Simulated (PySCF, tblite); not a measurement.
**C4H4BrCl3Si: geometry, infrared bands and NMR shifts**

Aim: predict the infrared bands and NMR shifts of C4H4BrCl3Si (`C#C[Si@@](C)(Br)C(Cl)(Cl)Cl`).

The runs use tblite 0.8.0 and PySCF 2.14.0, with density-fitted response routines of our own; the level of theory stands in each step. All values are computed, except where a source is named. Atoms count from 0, in the outputs and in this text.

### 1 Starting geometry

13 atoms, charge 0, multiplicity 1; geometry from: force field or distance geometry start.

Bonds of the start (Å): C0–C1 1.23, C1–Si2 1.81, Si2–C3 1.87, Si2–Br4 2.26, Si2–C5 1.85, C5–Cl6 1.79, C5–Cl7 1.80, C5–Cl8 1.78, C0–H9 1.05, C3–H10 1.10, C3–H11 1.10, C3–H12 1.11.

### 2 Relaxing the molecule with GFN2-xTB

The job: settings as JSON, then the geometry in Å.

```
{"job": {"kind": "relax", "xc": "GFN2-xTB", "basis": "xTB"}, "charge": 0, "multiplicity": 1}
C      2.271200    -1.125600    -1.412600
C      1.237700    -0.619600    -0.991000
Si    -0.285700     0.102100    -0.320000
C      0.155100     1.753600     0.426400
Br    -1.694200     0.513100    -2.041400
C     -1.180600    -1.018000     0.847300
Cl    -1.913200    -2.311300    -0.147800
Cl    -0.041800    -1.849900     1.965700
Cl    -2.451100    -0.180100     1.773400
H      3.140500    -1.565200    -1.797800
H     -0.682400     2.209100     0.980900
H      0.413500     2.411500    -0.412800
H      1.026400     1.680800     1.112000
```

Started as:

```console
$ OMP_NUM_THREADS=1 python probes_run.py task.json out
```

One launch serves the whole session: the jobs run in the order shown.

The log of the run:

```text
step      E/eV     max force
  0    -816.69870    3.106
  1    -816.61607    8.199
  2    -816.84166    0.421
  3    -816.85226    0.376
  4    -816.88506    0.407
  5    -816.89648    0.414
  6    -816.90945    0.211
  7    -816.91358    0.154
  8    -816.91592    0.127
  9    -816.91741    0.141
 10    -816.91956    0.161
 11    -816.92145    0.149
 12    -816.92278    0.101
 13    -816.92360    0.095
 14    -816.92443    0.106
 15    -816.92554    0.143
 16    -816.92726    0.148
 17    -816.92958    0.160
 18    -816.93195    0.115
 19    -816.93373    0.110
 20    -816.93525    0.115
 21    -816.93700    0.138
 22    -816.93877    0.132
 23    -816.94025    0.106
 24    -816.94141    0.098
 25    -816.94251    0.091
 26    -816.94377    0.112
 27    -816.94507    0.116
 28    -816.94594    0.103
 29    -816.94641    0.063
 30    -816.94672    0.043
 31    -816.94702    0.062
 32    -816.94739    0.067
 33    -816.94791    0.080
 34    -816.94853    0.073
 35    -816.94916    0.059
 36    -816.94974    0.079
 37    -816.95031    0.080
 38    -816.95097    0.084
 39    -816.95178    0.090
 40    -816.95265    0.075
 41    -816.95351    0.100
 42    -816.95436    0.094
 43    -816.95521    0.112
 44    -816.95595    0.088
 45    -816.95650    0.056
 46    -816.95692    0.047
 47    -816.95728    0.064
 48    -816.95768    0.063
 49    -816.95811    0.059
 50    -816.95853    0.045
 51    -816.95887    0.054
 52    -816.95914    0.053
 53    -816.95933    0.038
 54    -816.95946    0.102
 55    -816.95961    0.043
 56    -816.95976    0.029
 57    -816.95992    0.054
 58    -816.96003    0.055
 59    -816.96017    0.036
 60    -816.96029    0.023
 61    -816.96041    0.035
 62    -816.96051    0.037
 63    -816.96059    0.025
 64    -816.96067    0.021
 65    -816.96075    0.015
 66    -816.96081    0.020
 67    -816.96085    0.014
 68    -816.96087    0.014
 69    -816.96090    0.013
 70    -816.96096    0.023
 71    -816.96105    0.032
 72    -816.96117    0.034
 73    -816.96128    0.028
 74    -816.96136    0.029
 75    -816.96142    0.030
 76    -816.96150    0.027
 77    -816.96160    0.035
 78    -816.96169    0.033
 79    -816.96176    0.020
 80    -816.96180    0.019
 81    -816.96183    0.017
 82    -816.96188    0.026
 83    -816.96193    0.028
 84    -816.96198    0.023
 85    -816.96203    0.015
 86    -816.96205    0.011
 87    -816.96206    0.009
```

Relaxation path: (not every step is listed) (the energy doesn't fall at every step)

```tsv
step	energy from step 0 (eV)	largest force (eV/Å)
0	0.0000	3.1061
1	0.0826	8.1987
2	-0.1430	0.4210
3	-0.1536	0.3758
4	-0.1864	0.4066
5	-0.1978	0.4138
6	-0.2107	0.2110
7	-0.2149	0.1542
8	-0.2172	0.1271
15	-0.2268	0.1433
22	-0.2401	0.1324
29	-0.2477	0.0633
36	-0.2510	0.0785
43	-0.2565	0.1124
50	-0.2598	0.0449
57	-0.2612	0.0536
64	-0.2620	0.0208
71	-0.2623	0.0324
78	-0.2630	0.0331
82	-0.2632	0.0259
83	-0.2632	0.0279
84	-0.2633	0.0231
85	-0.2633	0.0151
86	-0.2633	0.0110
87	-0.2634	0.0093
```

Close pairs (by a distance rule), those that changed most:

```tsv
bond	before (Å)	after (Å)	change (Å)
Si2–C5	1.849	1.940	+0.091
Si2–Br4	2.262	2.218	-0.044
C1–Si2	1.814	1.842	+0.028
C3–H12	1.111	1.086	-0.025
C0–C1	1.226	1.202	-0.023
Si2–C3	1.865	1.886	+0.021
C5–Cl7	1.800	1.781	-0.019
C3–H10	1.103	1.088	-0.015
```

The next job starts from the end point, and lists it.

### 3 Infrared spectrum with GFN2-xTB

The job: settings as JSON, then the geometry in Å.

```
{"job": {"kind": "ir", "xc": "GFN2-xTB", "basis": "xTB"}, "charge": 0, "multiplicity": 1}
C      2.138450    -1.289749    -1.551967
C      1.207992    -0.693372    -1.078966
Si    -0.243252     0.222710    -0.409339
C      0.138807     1.819603     0.519083
Br    -1.670766     0.603285    -2.063484
C     -1.104751    -1.026165     0.799497
Cl    -1.530571    -2.543235    -0.025397
Cl     0.031844    -1.401020     2.118345
Cl    -2.576923    -0.318093     1.504174
H      2.954517    -1.819380    -1.952549
H     -0.770079     2.269504     0.912098
H      0.610559     2.540936    -0.141768
H      0.809785     1.635463     1.352545
```

The log of the run:

```text
mode    cm-1     km/mol
  1      25.7      0.91
  2      60.8      1.14
  3      69.7      1.94
  4      81.0      2.54
  5     102.5      0.17
  6     114.0      0.32
  7     126.6      0.94
  8     147.9      2.69
  9     176.1      8.83
 10     228.3      6.54
 11     245.2      6.25
 12     252.5      2.76
 13     266.0     23.35
 14     300.7     61.75
 15     389.7     10.26
 16     447.2     26.61
 17     635.6      5.75
 18     640.6      4.09
 19     667.3     29.87
 20     683.3     33.37
 21     684.9     31.17
 22     791.2     61.36
 23     824.7     13.83
 24     833.1    116.19
 25     847.3    226.86
 26    1366.9     41.89
 27    1448.3      1.82
 28    1454.4      3.30
 29    2207.6     58.11
 30    3027.1     13.06
 31    3047.4      6.03
 32    3048.3     13.92
 33    3361.7      5.56
```

Hardware: 1 thread of Arm Neoverse N1, shared host.

The strongest bands and the atoms that carry them (share of the mass-weighted mode):

```tsv
cm⁻¹	km/mol	atoms
301	61.8	C1 41 %, Si2 23 %
683	33.4	H9 79 %, C0 16 %
685	31.2	H9 82 %, C0 16 %
791	61.4	Si2 32 %, C3 32 %, H11 12 %
833	116.2	H10 37 %, H12 22 %, C3 16 %, Si2 16 %
847	226.9	C5 36 %, H11 24 %, Si2 14 %
1367	41.9	H10 28 %, H12 27 %, H11 26 %, C3 19 %
2208	58.1	C1 56 %, C0 34 %
```

### 4 Shielding tensors: PBE0/pcSseg-1

The job, as its differences from that of step 3:

```diff
@@ -1,2 +1,2 @@
-{"job": {"kind": "ir", "xc": "GFN2-xTB", "basis": "xTB"}, "charge": 0, "multiplicity": 1}
+{"job": {"kind": "nmr", "xc": "PBE0", "basis": "pcSseg-1"}, "charge": 0, "multiplicity": 1}
 C      2.138450    -1.289749    -1.551967
```

Level: GIAO PBE0/pcSseg-1 NMR shielding, non-relativistic, gas phase.

The log of the run:

```text
coarse grid: 63304 points
cycle   1  E = -4397.5300855703  dE = -1.047e-01  |g| = 9.518e-01  |ddm| = 3.848e+00
cycle   2  E = -4397.3320323726  dE =  1.981e-01  |g| = 1.208e+00  |ddm| = 1.651e+00
cycle   3  E = -4397.6306293866  dE = -2.986e-01  |g| = 3.317e-01  |ddm| = 1.265e+00
cycle   4  E = -4397.6532538732  dE = -2.262e-02  |g| = 1.164e-01  |ddm| = 3.477e-01
cycle   5  E = -4397.6556684433  dE = -2.415e-03  |g| = 5.658e-02  |ddm| = 1.098e-01
cycle   6  E = -4397.6564457674  dE = -7.773e-04  |g| = 9.899e-03  |ddm| = 4.310e-02
cycle   7  E = -4397.6564717544  dE = -2.599e-05  |g| = 1.804e-03  |ddm| = 1.100e-02
cycle   8  E = -4397.6564725017  dE = -7.473e-07  |g| = 5.205e-04  |ddm| = 2.308e-03
final grid: 126560 points
cycle   9  E = -4397.6564877656  dE = -2.126e-08  |g| = 6.154e-04  |ddm| = 2.594e-03
cycle  10  E = -4397.6564876812  dE =  8.436e-08  |g| = 8.313e-04  |ddm| = 1.557e-03
cycle  11  E = -4397.6564878599  dE = -1.787e-07  |g| = 2.030e-04  |ddm| = 9.077e-04
cycle  12  E = -4397.6564878701  dE = -1.025e-08  |g| = 1.793e-05  |ddm| = 1.432e-04
cycle  13  E = -4397.6564878702  dE = -9.459e-11  |g| = 4.143e-06  |ddm| = 2.177e-05
converged SCF energy = -4397.6564878702

GIAO shielding tensors (ppm)
atom      isotropic    diamagn.    paramagn.     s11        s22        s33       span
  0 C       80.053     259.716    -179.663     -4.163      1.149    243.173    247.336
  1 C      100.748     258.004    -157.256      2.854      8.806    290.585    287.731
  2 Si     347.413     874.491    -527.078    309.946    345.650    386.644     76.698
  3 C      183.743     252.663     -68.920    175.718    178.177    197.335     21.617
  4 Br    2561.263    3123.428    -562.165   2352.094   2463.861   2867.835    515.742
  5 C       70.631     246.877    -176.245     52.850     79.278     79.766     26.916
  6 Cl     515.713    1144.382    -628.669    158.811    458.900    929.429    770.618
  7 Cl     527.534    1145.262    -617.728    173.172    484.573    924.857    751.685
  8 Cl     536.706    1144.747    -608.041    185.213    489.836    935.069    749.855
  9 H       29.489      32.381      -2.892     24.033     24.338     40.095     16.062
 10 H       30.702      27.768       2.934     26.173     29.353     36.580     10.408
 11 H       31.001      27.683       3.318     26.238     28.353     38.413     12.176
 12 H       30.836      28.784       2.052     25.392     29.128     37.988     12.596
```

Wall time 2 min (1 thread of Arm Neoverse N1, shared host); peak memory 1 GiB.

The references, computed at this level on geometries of the same kind, shield at (ppm): 1H TMS 31.72, 13C TMS 186.9, 29Si TMS 349.2, 35Cl HCl 950, 79Br HBr 2622. Their shielding less the atom's gives the shift. The references are single molecules in the gas phase. Atoms listed in one row are averaged.

```tsv
atoms	environment	σ (ppm)	δ (ppm)	δ scaled to CDCl3
C5	fully substituted sp3 carbon bonded to 3 Cl and Si	70.6	116.3	111.6
C0	terminal alkyne carbon	80.1	106.9	102.4
C1	alkyne carbon	100.7	86.2	82.2
C3	methyl carbon bonded to Si	183.7	3.2	1.2
H9	hydrogen on a terminal alkyne carbon	29.49	2.23	2.21
H10, H11, H12	hydrogen on a methyl carbon bonded to Si	30.85	0.87	0.93
Si2	silicon bonded to 3 C, Br	347.4	1.7	–
Br4	bromine bonded to Si	2561	61	–
Cl6, Cl7, Cl8	chlorine bonded to C	527	423	–
```

The scaled column applies a straight-line fit of computed shieldings to shifts measured in CDCl3, with any fitted terms for Cl, Br or S neighbours (root-mean-square error 0.16 ppm for H, 1.9 ppm for C).

Charges from the same density, by scheme (e):

```tsv
atoms	Mulliken	IAO	Hirshfeld	ESP fit
C0	-0.19	-0.15	-0.06	-0.30
C1	-0.14	-0.34	-0.17	-0.06
Si2	1.17	1.02	0.35	0.38
C3	-0.60	-0.72	-0.21	-0.55
Br4	-0.33	-0.22	-0.09	-0.06
C5	-0.55	-0.25	0.00	-0.70
Cl6, Cl7, Cl8	0.03	-0.02	-0.03	0.14
```

Mayer bond orders: C0–C1 2.54, C1–Si2 0.91, Si2–C3 1.02, Si2–Br4 0.96, Si2–C5 0.63, C5–Cl6 1.03, C5–Cl7 1.01, C5–Cl8 1.02.

Orbitals, density, ELF and potential are computed afterwards from the orbital file.

Frontier orbitals at PBE0/pcSseg-1, with the share of their density that lies nearest to each atom:

```tsv
orbital	energy (eV)	lies on
HOMO	-8.48	Br4 25 %; C5 15 %; Cl7, Cl8 about 13 % each
LUMO	-1.09	Cl8 17 %; C0, C5 about 15 % each; Si2 13 %
```

ELF in a plane through or near 8 of the atoms.

Ten even steps from ' ' (0.00) to '@' (1.00):
```
                                                        
                                                        
                                                        
                      ::::                              
                    **@@@@%%                            
                  ..##@@@@@@        ....                
              ==%%##**%%%%++      --====::..            
            ::@@@@@@##==++**::..==**####**##%%##        
              %%@@@@%%##@@##--##%%++%%====@@@@@@**      
                ..::::++++....%%%%::##----@@@@@@++      
                      ::==....**%%++%%%%**##%%**..      
            --**%%**::==%%@@**..::++****==::..          
          ..==%%%%**##**..::++..      ....              
            ==##::**--%%--==**++++::                    
            ::##%%**##----##**##%%##--                  
            ..++%%%%##  ..######@@##--                  
              ..====..  ::##@@%%##==..                  
                        ..++**++--..                    
                            ....                        
                                                        
```
The map spans 13.1 Å across and 11.0 Å up, centred on the molecule. Atoms in the plane (x, y in Å): C0 (2.9, 0.5), C1 (1.7, 0.3), C3 (-1.2, 1.4), C5 (-0.5, -1.6), Cl8 (-2.2, -2.0), H9 (3.9, 0.6), H10 (-2.3, 1.2), H11 (-1.0, 2.4).

log10 of the density (e/Å³) in the same plane.

Values, 10 rows by 14 columns:
```
-4.0 -4.0 -4.0 -4.0 -4.0 -4.0 -4.0 -4.0 -4.0 -4.0 -4.0 -4.0 -4.0 -4.0
-4.0 -4.0 -4.0 -4.0 -4.0 -3.5 -3.4 -4.0 -4.0 -4.0 -4.0 -4.0 -4.0 -4.0
-4.0 -4.0 -4.0 -3.7 -2.5 -1.5 -1.1 -2.3 -3.3 -3.2 -3.4 -4.0 -4.0 -4.0
-4.0 -4.0 -4.0 -2.6 -1.0 -0.1  0.0 -1.4 -1.7 -1.4 -1.5 -2.1 -3.2 -4.0
-4.0 -4.0 -4.0 -2.4 -0.6 -0.1  0.0 -0.5 -0.2  0.2  0.2 -0.1 -2.0 -4.0
-4.0 -4.0 -4.0 -2.4 -1.5 -1.3 -0.5 -0.4 -0.2  0.0 -0.2 -0.9 -2.4 -4.0
-4.0 -4.0 -3.0 -1.3  0.1  0.0  0.4 -0.3 -1.3 -1.7 -2.0 -2.6 -3.8 -4.0
-4.0 -4.0 -3.1 -1.3  0.1  0.0 -0.4  0.2 -0.1 -1.6 -3.4 -4.0 -4.0 -4.0
-4.0 -4.0 -4.0 -2.4 -1.6 -1.6 -1.3 -0.3 -0.6 -2.0 -3.8 -4.0 -4.0 -4.0
-4.0 -4.0 -4.0 -4.0 -3.8 -3.7 -2.7 -2.2 -2.4 -3.3 -3.7 -4.0 -4.0 -4.0
```
The map spans 13.1 Å across and 11.0 Å up, centred on the molecule. Atoms in the plane (x, y in Å): C0 (2.9, 0.5), C1 (1.7, 0.3), C3 (-1.2, 1.4), C5 (-0.5, -1.6), Cl8 (-2.2, -2.0), H9 (3.9, 0.6), H10 (-2.3, 1.2), H11 (-1.0, 2.4).

On the surface of density 0.002 e/bohr³ the electrostatic potential runs from -0.60 V near C1 to 1.64 V near H9.

### 5 Summary of results

| quantity | value |
| --- | --- |
| strongest single infrared mode (GFN2-xTB) | 847 cm⁻¹, 227 km/mol |
| zero-point energy (GFN2-xTB) | 40.9 kcal/mol |
| 13C shifts against TMS (PBE0/pcSseg-1) | 116.3, 106.9, 86.2, 3.2 ppm |
| 1H shifts against TMS (PBE0/pcSseg-1, means over atoms taken as alike) | 2.23, 0.87 ppm |
| 29Si shifts against TMS (PBE0/pcSseg-1) | 1.7 ppm |
| 79Br shifts against HBr (PBE0/pcSseg-1) | 61 ppm |
| 35Cl shifts against HCl (PBE0/pcSseg-1, means over atoms taken as alike) | 423 ppm |
| surface potential, least and greatest | -0.60 V and 1.64 V |

Relaxing lowered the energy by 0.263 eV in 87 steps; the close pair that moved most is Si2–C5, from 1.849 to 1.940 Å. All 33 modes are real, so the xTB geometry is a minimum. The strongest single mode, at 847 cm⁻¹, is carried by C5, H11, Si2. Unscaled tight-binding wavenumbers are off by several per cent, some by more. Its intensities can rank the bands wrongly. C5 stands next to heavy halogen, whose spin-orbit shielding this run leaves out, so the computed shift lies too far downfield, most of all for carbon beside Br or I. At PBE0/pcSseg-1: The widest tensor belongs to Cl6, Cl7, Cl8: span 757 ppm, with a paramagnetic part of -618 ppm. By nearest atom (PBE0/pcSseg-1), the HOMO sits on Br4 25 %; C5 15 % and the LUMO on Cl8 17 %; C0, C5 about 15 % each. Spin-orbit coupling is left out, which matters for shieldings and couplings at and beside the heavy atoms.
